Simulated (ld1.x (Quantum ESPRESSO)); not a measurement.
**Pseudopotential generation for Ta: PAW, PBE**

Aim: build the potential from the settings below, then test how well it stands in for the atom: other configurations, scattering, ghost states and the plane-wave cutoff that it needs.

Method: ld1.x (Quantum ESPRESSO) 7.5, PBE, scalar-relativistic.

## (1) The atom and the settings

Typed settings, in words:

- element: tantalum (Ta, Z = 73)
- type: PAW
- frozen core: [Kr] 4d10
- valence charge: 27
- reference configuration: 4f14 5s2 5p6 5d3 6s1.5 6p0 (charge +0.5)
- partial waves: 5s (bound): rcut 1.70, rcutus 2.25 bohr; 6s (bound): rcut 1.70, rcutus 2.25 bohr; 5p (bound): rcut 1.95, rcutus 2.20 bohr; 6p (bound, empty): rcut 1.95, rcutus 2.20 bohr; 5d (bound): rcut 1.55, rcutus 2.10 bohr; 5d channel at 3.55 Ry: rcut 1.55, rcutus 2.10 bohr; 4f (bound): rcut 0.90, rcutus 1.25 bohr; 4f channel at 0.65 Ry: rcut 0.90, rcutus 1.25 bohr
- local potential: all-electron potential smoothed inside 0.95 bohr (lloc = -1)
- core correction: a·sin(br)/r model core, default radius (core density twice the valence density)
- augmentation charge: PSQ, inside the norm-conserving radii

An earlier all-electron run gives the scale for the radii.

All-electron outer shells of the reference configuration (PBE, scalar-relativistic, ld1.x):

```json
{"shell": "4p", "level (eV)": "-404.38", "outermost node (bohr)": "0.24", "outermost maximum (bohr)": "0.45"}
{"shell": "4d", "level (eV)": "-225.63", "outermost node (bohr)": "0.22", "outermost maximum (bohr)": "0.46"}
{"shell": "5s", "level (eV)": "-76.44", "outermost node (bohr)": "0.54", "outermost maximum (bohr)": "0.98"}
{"shell": "5p", "level (eV)": "-42.85", "outermost node (bohr)": "0.58", "outermost maximum (bohr)": "1.13"}
{"shell": "4f", "level (eV)": "-28.14", "outermost node (bohr)": "–", "outermost maximum (bohr)": "0.44"}
{"shell": "6s", "level (eV)": "-8.44", "outermost node (bohr)": "1.32", "outermost maximum (bohr)": "2.71"}
{"shell": "5d", "level (eV)": "-6.91", "outermost node (bohr)": "0.65", "outermost maximum (bohr)": "1.58"}
{"shell": "6p", "level (eV)": "-3.89", "outermost node (bohr)": "1.59", "outermost maximum (bohr)": "3.66"}
```

## (2) The generation run

The input, Ta.in:

```
 &input
   title='Ta', zed=73., rel=1, dft='PBE', iswitch=3,
   config='[Xe] 4f14 5d3 6s1.5 6p0',
   nld=4, rlderiv=2.45, eminld=-8.0, emaxld=5.0, deld=0.04
 /
 &inputp
   pseudotype=3, lpaw=.true., tm=.true., lloc=-1, rcloc=0.95,
   nlcc=.true.,
   which_augfun='PSQ', rmatch_augfun_nc=.true.,
   file_pseudopw='Ta.UPF', file_wfcaegen='ae.wfc', file_wfcncgen='nc.wfc', file_beta='beta', file_chi='chi', file_wfcusgen='us.wfc'
 /
8
5S  1  0   2.00   0.00  1.70  2.25  0.0
6S  2  0   1.50   0.00  1.70  2.25  0.0
5P  2  1   6.00   0.00  1.95  2.20  0.0
6P  3  1   0.00   0.00  1.95  2.20  0.0
5D  3  2   3.00   0.00  1.55  2.10  0.0
5D  3  2   0.00   3.55  1.55  2.10  0.0
4F  4  3  14.00   0.00  0.90  1.25  0.0
4F  4  3   0.00   0.65  0.90  1.25  0.0
 &test
   configts(1)='4f14 5s2 5p6 5d3 6s1.5 6p0'
 /
```

Command:

```sh
$ ld1.x < Ta.in > Ta.out
```

What the program wrote to Ta.out (without the banner and most projector matrices):

```text
     Program LD1 v.7.5
     --------------------------- All-electron run ----------------------------

     Ta
     scalar relativistic calculation

     atomic number is 73.00
     dft =PBE   lsd =0 sic =0 latt =0  beta=0.20 tr2=1.0E-14
     Exchange-correlation= PBE
                           (   1   4   3   4   0   0   0)
     mesh =1273 r(mesh) = 100.43799 a.u. xmin = -7.00 dx = 0.01250
     1 Ry =  13.60569312 eV, c = 137.03599908

     n l     nl                  e(Ry)          e(Ha)          e(eV)
     1 0     1S 1( 2.00)     -4952.0150     -2476.0075    -67375.5962
     2 0     2S 1( 2.00)      -851.0080      -425.5040    -11578.5532
     2 1     2P 1( 6.00)      -745.7296      -372.8648    -10146.1679
     3 0     3S 1( 2.00)      -195.1470       -97.5735     -2655.1103
     3 1     3P 1( 6.00)      -163.8394       -81.9197     -2229.1486
     4 0     4S 1( 2.00)       -39.9890       -19.9945      -544.0782
     4 1     4P 1( 6.00)       -29.7211       -14.8605      -404.3757
     3 2     3D 1(10.00)      -127.3338       -63.6669     -1732.4649
     5 0     5S 1( 2.00)        -5.6186        -2.8093       -76.4443
     5 1     5P 1( 6.00)        -3.1497        -1.5749       -42.8542
     4 2     4D 1(10.00)       -16.5838        -8.2919      -225.6348
     4 3     4F 1(14.00)        -2.0686        -1.0343       -28.1446
     5 2     5D 1( 3.00)        -0.5076        -0.2538        -6.9069
     6 0     6S 1( 1.50)        -0.6204        -0.3102        -8.4403
     6 1     6P 1( 0.00)        -0.2861        -0.1431        -3.8929

     final scf error:  9.5E-15 reached in  23 iterations

     Etot =  -31208.873240 Ry,  -15604.436620 Ha, -424618.352018 eV

     Ekin =   34296.027044 Ry,   17148.013522 Ha,  466621.219302 eV
     Encl =  -77065.188863 Ry,  -38532.594432 Ha,-1048525.310140 eV
     Eh   =   12190.301054 Ry,    6095.150527 Ha,  165857.495222 eV
     Exc  =    -630.012475 Ry,    -315.006238 Ha,   -8571.756402 eV

     normalization and overlap integrals

     s(1S/1S) =  1.000000  <r> =   0.0187  <r2> =    0.0005  r(max) =   0.0116
     s(2S/2S) =  1.000000  <r> =   0.0789  <r2> =    0.0074  r(max) =   0.0670
     s(2P/2P) =  1.000000  <r> =   0.0706  <r2> =    0.0061  r(max) =   0.0549
     s(3S/3S) =  1.000000  <r> =   0.2048  <r2> =    0.0479  r(max) =   0.1891
     s(3P/3P) =  1.000000  <r> =   0.2049  <r2> =    0.0487  r(max) =   0.1868
     s(4S/4S) =  1.000000  <r> =   0.4587  <r2> =    0.2376  r(max) =   0.4262
     s(4P/4P) =  1.000000  <r> =   0.4877  <r2> =    0.2706  r(max) =   0.4480
     s(3D/3D) =  1.000000  <r> =   0.1856  <r2> =    0.0404  r(max) =   0.1529
     s(5S/5S) =  1.000000  <r> =   1.1003  <r2> =    1.3615  r(max) =   0.9847
     s(5P/5P) =  1.000000  <r> =   1.2941  <r2> =    1.9025  r(max) =   1.1298
     s(4D/4D) =  1.000000  <r> =   0.5231  <r2> =    0.3173  r(max) =   0.4593
     s(4F/4F) =  1.000000  <r> =   0.6395  <r2> =    0.5211  r(max) =   0.4424
     s(5D/5D) =  1.000000  <r> =   2.1740  <r2> =    5.7498  r(max) =   1.5833
     s(6S/6S) =  1.000000  <r> =   3.1774  <r2> =   11.4471  r(max) =   2.7102
     s(6P/6P) =  1.000000  <r> =   4.3870  <r2> =   22.0291  r(max) =   3.6585

     ------------------------ End of All-electron run ------------------------

     --------------------- Generating PAW atomic setup --------------------

      Generating local potential from pseudized AE potential:
      Matching radius rcloc =   0.9500

      Local pseudo, rcloc= 0.960 Estimated cut-off energy=    26.76 Ry

      Computing core charge for nlcc:

       r > 0.33 : true rho core
       r < 0.33 : rho core = a sin(br)/r    a= 134.07  b=   5.67

      Integrated core pseudo-charge :  22.85
      Wfc-us  5S rcutus= 2.247  Estimated cut-off energy=    11.60 Ry
      Wfc-us  6S rcutus= 2.247  Estimated cut-off energy=    23.66 Ry
      Wfc-us  5P rcutus= 2.191  Estimated cut-off energy=    18.02 Ry
      Wfc-us  6P rcutus= 2.191  Estimated cut-off energy=    33.68 Ry
      Wfc-us  5D rcutus= 2.085  Estimated cut-off energy=    26.20 Ry
      Wfc-us  5D rcutus= 2.085  Estimated cut-off energy=    48.62 Ry
      Wfc-us  4F rcutus= 1.264  Estimated cut-off energy=   101.19 Ry
      Wfc-us  4F rcutus= 1.264  Estimated cut-off energy=   170.97 Ry

     Required augmentation: PSQ   radius:    2.250000

     Q pseudized with Bessel functions
     Expected ecutrho=     696.9830 due to l1=  3   l2=  3

     Estimated PAW energy =-1228.247625 Ryd

     The PAW screened D coefficients
     7.29389    13.28696     0.00000     0.00000     0.00000     0.00000
     0.00000     0.00000
    13.28696    15.87913     0.00000     0.00000     0.00000     0.00000
     0.00000     0.00000
     0.00000     0.00000     1.47372     2.96352     0.00000     0.00000
     0.00000     0.00000
     0.00000     0.00000     2.96352     2.45746     0.00000     0.00000
     0.00000     0.00000
     0.00000     0.00000     0.00000     0.00000     0.45653     1.29472
     0.00000     0.00000
     0.00000     0.00000     0.00000     0.00000     1.29472     1.69829
     0.00000     0.00000
     0.00000     0.00000     0.00000     0.00000     0.00000     0.00000
    -3.22122    -2.22506
     0.00000     0.00000     0.00000     0.00000     0.00000     0.00000
    -2.22506   -11.50513

     The PAW descreened D coefficients (US)
     7.73099     2.82169     0.00000     0.00000     0.00000     0.00000
     0.00000     0.00000
     2.82169    -1.74505     0.00000     0.00000     0.00000     0.00000
     0.00000     0.00000
     0.00000     0.00000   -17.19687    -0.43066     0.00000     0.00000
     0.00000     0.00000
     0.00000     0.00000    -0.43066    -3.77223     0.00000     0.00000
     0.00000     0.00000
     0.00000     0.00000     0.00000     0.00000    -8.72128     0.84787
     0.00000     0.00000
     0.00000     0.00000     0.00000     0.00000     0.84787     0.18776
     0.00000     0.00000
     0.00000     0.00000     0.00000     0.00000     0.00000     0.00000
    22.22834     9.37731
     0.00000     0.00000     0.00000     0.00000     0.00000     0.00000
     9.37731   -10.19188

     ------------------- End of pseudopotential generation -------------------

     [... the all-electron block is printed once more ...]


     Computing logarithmic derivative in   2.43710
     Computing logarithmic derivative in   2.43710
     Computing the partial wave expansion
     R is outside the sphere for l=    0 j= 0.00
     R is outside the sphere for l=    0 j= 0.00
     R is outside the sphere for l=    1 j= 0.00
     R is outside the sphere for l=    1 j= 0.00
     R is outside the sphere for l=    2 j= 0.00
     R is outside the sphere for l=    2 j= 0.00
     R is outside the sphere for l=    3 j= 0.00
     R is outside the sphere for l=    3 j= 0.00

     ---------------------- Testing the pseudopotential ----------------------

     Ta
     scalar relativistic calculation

     atomic number is 73.00   valence charge is 27.00
     dft = SLA  PW   PBX  PBC   lsd =0 sic =0 latt =0  beta=0.20 tr2=1.0E-14
     mesh =1273 r(mesh) = 100.43799 xmin = -7.00 dx = 0.01250

     n l     nl             e AE (Ry)        e PS (Ry)    De AE-PS (Ry)
     4 3     4F   1(14.00)       -2.06859       -2.06859       -0.00001
     1 0     5S   1( 2.00)       -5.61855       -5.61855       -0.00001
     2 1     5P   1( 6.00)       -3.14972       -3.14971       -0.00001
     3 2     5D   1( 3.00)       -0.50765       -0.50765       -0.00000
     2 0     6S   1( 1.50)       -0.62035       -0.62035       -0.00000
     3 1     6P   1( 0.00)       -0.28613       -0.28612       -0.00000

     eps = 9.9E-15  iter =  6

     Etot =  -31208.873240 Ry,  -15604.436620 Ha, -424618.352018 eV
     Etotps = -1228.247647 Ry,    -614.123823 Ha,  -16711.160559 eV

     Ekin =    1178.089099 Ry,     589.044549 Ha,   16028.718748 eV
     Encl =   -2407.347086 Ry,   -1203.673543 Ha,  -32753.625693 eV
     Ehrt =     631.022835 Ry,     315.511418 Ha,    8585.503050 eV
     Ecxc =    -630.012495 Ry,    -315.006247 Ha,   -8571.756664 eV
     (Ecc =     -92.946045 Ry,     -46.473023 Ha,   -1264.595368 eV)

     ---------------------- End of pseudopotential test ----------------------
```

It took 2.1 s on 1 thread of Neoverse-V1, shared host. (Generation and the later configuration tests together.)

All-electron and pseudo partial waves u(r) = r·R(r), from the program's wave files:

```csv
r (bohr),6s AE,6s PS,6p AE,6p PS
0.113,0.0787,0.2642,0.0644,0.0233
0.225,0.0109,0.5050,0.0123,0.0886
0.338,-0.1828,0.7077,-0.1218,0.1862
0.450,-0.1212,0.8540,-0.1086,0.2986
0.563,0.0555,0.9375,-0.0094,0.4098
0.675,0.2086,0.9537,0.0974,0.5005
0.788,0.2912,0.9064,0.1770,0.5588
0.900,0.3016,0.8053,0.2190,0.5756
1.013,0.2569,0.6614,0.2275,0.5499
1.125,0.1772,0.4926,0.2095,0.4869
1.238,0.0776,0.3111,0.1722,0.3952
1.350,-0.0279,0.1342,0.1230,0.2883
1.463,-0.1327,-0.0303,0.0663,0.1766
1.575,-0.2298,-0.1722,0.0069,0.0718
1.688,-0.3178,-0.2907,-0.0533,-0.0214
1.800,-0.3937,-0.3840,-0.1114,-0.0991
1.913,-0.4587,-0.4568,-0.1671,-0.1641
2.025,-0.5118,-0.5120,-0.2187,-0.2184
2.138,-0.5548,-0.5549,-0.2666,-0.2666
2.250,-0.5876,-0.5876,-0.3098,-0.3098
2.363,-0.6119,-0.6119,-0.3490,-0.3490
2.475,-0.6282,-0.6282,-0.3835,-0.3835
2.588,-0.6378,-0.6378,-0.4141,-0.4141
2.700,-0.6413,-0.6413,-0.4404,-0.4404
2.813,-0.6398,-0.6398,-0.4630,-0.4630
2.925,-0.6337,-0.6337,-0.4817,-0.4817
```

## (3) Transferability test

The input, Ta.test.in:

```
 &input
   title='Ta', zed=73., rel=1, dft='PBE', iswitch=2,
   config='[Xe] 4f14 5d3 6s1.5 6p0'
 /
 &test
   file_pseudo='Ta.UPF', nconf=8,
   configts(1)='4f14 5s2 5p6 5d3 6s1.5 6p0',
   configts(2)='4f14 5s2 5p6 5d3 6s2 6p0',
   configts(3)='4f14 5s2 5p6 5d3 6s1 6p0',
   configts(4)='4f14 5s2 5p6 5d3 6s0 6p0',
   configts(5)='4f13 5s2 5p6 5d3 6s2 6p0',
   configts(6)='4f14 5s2 5p6 5d3 6s1 6p1',
   configts(7)='4f14 5s2 5p6 5d2 6s2 6p1',
   configts(8)='4f14 5s2 5p6 5d3.5 6s1.5 6p0'
 /
```

Command:

```sh
$ ld1.x < Ta.test.in > Ta.test.out
```

Ta.test.out, the pseudopotential blocks:

```text
     ---------------------- Testing the pseudopotential ----------------------

     Ta
     scalar relativistic calculation

     atomic number is 73.00   valence charge is 27.00
     dft =SLA  PW   PBX  PBC   lsd =0 sic =0 latt =0  beta=0.20 tr2=1.0E-14
     mesh =1273 r(mesh) = 100.43799 xmin = -7.00 dx = 0.01250

     n l     nl             e AE (Ry)        e PS (Ry)    De AE-PS (Ry)
     4 3     4F   1(14.00)       -2.06859       -2.06859       -0.00001
     1 0     5S   1( 2.00)       -5.61855       -5.61855       -0.00001
     2 1     5P   1( 6.00)       -3.14972       -3.14971       -0.00001
     3 2     5D   1( 3.00)       -0.50765       -0.50765       -0.00000
     2 0     6S   1( 1.50)       -0.62035       -0.62035       -0.00000
     3 1     6P   1( 0.00)       -0.28613       -0.28612       -0.00000

     eps = 9.9E-15  iter =  6

     Etot =  -31208.873240 Ry,  -15604.436620 Ha, -424618.352018 eV
     Etotps = -1228.247647 Ry,    -614.123823 Ha,  -16711.160559 eV

     Ekin =    1178.089099 Ry,     589.044549 Ha,   16028.718748 eV
     Encl =   -2407.347086 Ry,   -1203.673543 Ha,  -32753.625693 eV
     Ehrt =     631.022835 Ry,     315.511418 Ha,    8585.503050 eV
     Ecxc =    -630.012495 Ry,    -315.006247 Ha,   -8571.756664 eV
     (Ecc =     -92.946045 Ry,     -46.473023 Ha,   -1264.595368 eV)

     ---------------------- End of pseudopotential test ----------------------

     ---------------------- Testing the pseudopotential ----------------------

     Ta
     [...]
     n l     nl             e AE (Ry)        e PS (Ry)    De AE-PS (Ry)
     4 3     4F   1(14.00)       -1.81574       -1.81688        0.00114
     1 0     5S   1( 2.00)       -5.36556       -5.36595        0.00040
     2 1     5P   1( 6.00)       -2.89574       -2.89644        0.00070
     3 2     5D   1( 3.00)       -0.26390       -0.26387       -0.00003
     2 0     6S   1( 2.00)       -0.40000       -0.39995       -0.00005
     3 1     6P   1( 0.00)       -0.10225       -0.10237        0.00012

     eps = 2.6E-15  iter = 18

     Etot =  -31209.127623 Ry,  -15604.563811 Ha, -424621.813070 eV
     Etotps = -1228.502118 Ry,    -614.251059 Ha,  -16714.622822 eV
     dEtot_ae =      -0.254383 Ry
     dEtot_ps =      -0.254472 Ry,   Delta E=       0.000089 Ry

     [...]
     ---------------------- End of pseudopotential test ----------------------

     ---------------------- Testing the pseudopotential ----------------------

     Ta
     [...]
     n l     nl             e AE (Ry)        e PS (Ry)    De AE-PS (Ry)
     4 3     4F   1(14.00)       -2.34510       -2.34437       -0.00072
     1 0     5S   1( 2.00)       -5.89499       -5.89478       -0.00021
     2 1     5P   1( 6.00)       -3.42663       -3.42624       -0.00039
     3 2     5D   1( 3.00)       -0.77071       -0.77079        0.00008
     2 0     6S   1( 1.00)       -0.85403       -0.85405        0.00003
     3 1     6P   1( 0.00)       -0.48603       -0.48643        0.00040

     eps = 5.5E-15  iter = 12

     Etot =  -31208.505287 Ry,  -15604.252643 Ha, -424613.345757 eV
     Etotps = -1227.879563 Ry,    -613.939782 Ha,  -16706.152527 eV
     dEtot_ae =       0.367953 Ry
     dEtot_ps =       0.368084 Ry,   Delta E=      -0.000130 Ry

     [...]
     ---------------------- End of pseudopotential test ----------------------

     ---------------------- Testing the pseudopotential ----------------------

     Ta
     [...]
     n l     nl             e AE (Ry)        e PS (Ry)    De AE-PS (Ry)
     4 3     4F   1(14.00)       -2.95963       -2.95772       -0.00191
     1 0     5S   1( 2.00)       -6.50856       -6.50765       -0.00091
     2 1     5P   1( 6.00)       -4.03906       -4.03836       -0.00070
     3 2     5D   1( 3.00)       -1.34589       -1.34578       -0.00011
     2 0     6S   1( 0.00)       -1.35483       -1.35456       -0.00027
     3 1     6P   1( 0.00)       -0.92183       -0.92813        0.00630  !

     eps = 7.5E-15  iter = 23

     Etot =  -31207.404855 Ry,  -15603.702428 Ha, -424598.373628 eV
     Etotps = -1226.778830 Ry,    -613.389415 Ha,  -16691.176297 eV
     dEtot_ae =       1.468385 Ry
     dEtot_ps =       1.468816 Ry,   Delta E=      -0.000432 Ry

     [...]
     ---------------------- End of pseudopotential test ----------------------
```

4 tests gave no usable energy difference (4f13 5s2 5p6 5d3 6s2 6p0; 4f14 5s2 5p6 5d3 6s1 6p1; 4f14 5s2 5p6 5d2 6s2 6p1; 4f14 5s2 5p6 5d3.5 6s1.5 6p0); the test run stopped with "negative rho".

The tests as a table, with energies relative to 4f14 5s2 5p6 5d3 6s1.5 6p0.

```tsv
valence configuration	charge	ΔE all-electron (eV)	error AE − PS (meV)
4f14 5s2 5p6 5d3 6s2 6p0	0	-3.461	+1.2
4f14 5s2 5p6 5d3 6s1 6p0	+1	5.006	-1.8
4f14 5s2 5p6 5d3 6s0 6p0	+2	19.978	-5.9
```

## (4) Scattering by logarithmic derivatives

Taken from the files of the generation run. The phase is arctan(r·u′/u) with u = r·R, unwrapped, with energies in Ry. A pole is an energy at which the radial function vanishes at the test radius. The pseudo phase is shifted by a multiple of π to meet the all-electron one at the reference energy. Levels narrower than the energy grid can be missing from the poles. Left out: s, p, d, where the overlap operator is not positive , so their phases aren't trusted. The last column is the largest difference on the grid between −1 and +1 Ry.

| channel | radius (bohr) | reference (Ry) | poles AE | poles PS | window around the reference with phases within 0.05 rad (Ry) | largest difference near zero (rad) |
| --- | --- | --- | --- | --- | --- | --- |
| f | 2.44 | -2.07 | -2.04, 4.37 | -2.04, 4.33 | the whole range | 0.000 |

Phases (rad) along the scan:

```csv
E (Ry),f AE,f PS
-8.00,1.431,1.431
-7.52,1.427,1.427
-7.04,1.423,1.423
-6.56,1.418,1.418
-6.08,1.413,1.413
-5.60,1.407,1.407
-5.12,1.401,1.401
-4.64,1.393,1.393
-4.16,1.384,1.384
-3.68,1.374,1.374
-3.20,1.362,1.362
-2.72,1.345,1.345
-2.24,1.302,1.302
-1.76,-1.805,-1.805
-1.28,-1.840,-1.840
-0.80,-1.876,-1.876
-0.32,-1.923,-1.923
0.16,-1.994,-1.994
0.64,-2.113,-2.113
1.12,-2.356,-2.356
1.60,-2.942,-2.943
2.08,-3.830,-3.832
2.56,-4.293,-4.296
3.04,-4.493,-4.495
3.52,-4.600,-4.603
4.00,-4.670,-4.674
4.48,-4.723,-4.729
4.96,-4.769,-4.777
```

## (5) Cutoff and ghost test in a Bessel basis

A separate test, outside the generator: the pseudo-atom's Hamiltonian at the reference potential is diagonalised in spherical Bessel functions j_l(qr) that vanish at 20 bohr, with q² up to the cutoff.

No cutoffs are read. The overlap operator is not positive in s, p, d (lowest eigenvalue -0.546), so the test is not defined there. The ghost test is not conclusive.

## (6) Summary of results

| quantity | value |
| --- | --- |
| cutoffs | not determined |
| bound ghosts | not determined |
| largest test error (AE − PS) | -5.9 meV, for 4f14 5s2 5p6 5d3 6s0 6p0 (4 tests unsolved) |
| largest phase difference near zero energy, channels read | 0.000 rad |
| lowest eigenvalue of the overlap (Bessel basis) | -0.546 (p) |
| density cutoff estimated by the generator | 697 Ry |

In words: The overlap operator is not positive definite in s, p, d, so a plane-wave run would break down once the basis is large enough. By total energies transferability is good where solved: the largest error is 5.9 meV on 20.0 eV, for 4f14 5s2 5p6 5d3 6s0 6p0. The test run broke off, so later configurations gave nothing; the verdict rests on few tests. No cutoffs are read. Ghosts could not be judged. Near zero energy the phases of the channels with partial waves that could be evaluated agree within 0.001 rad. These are tests on the free atom; a crystal test is still owed.
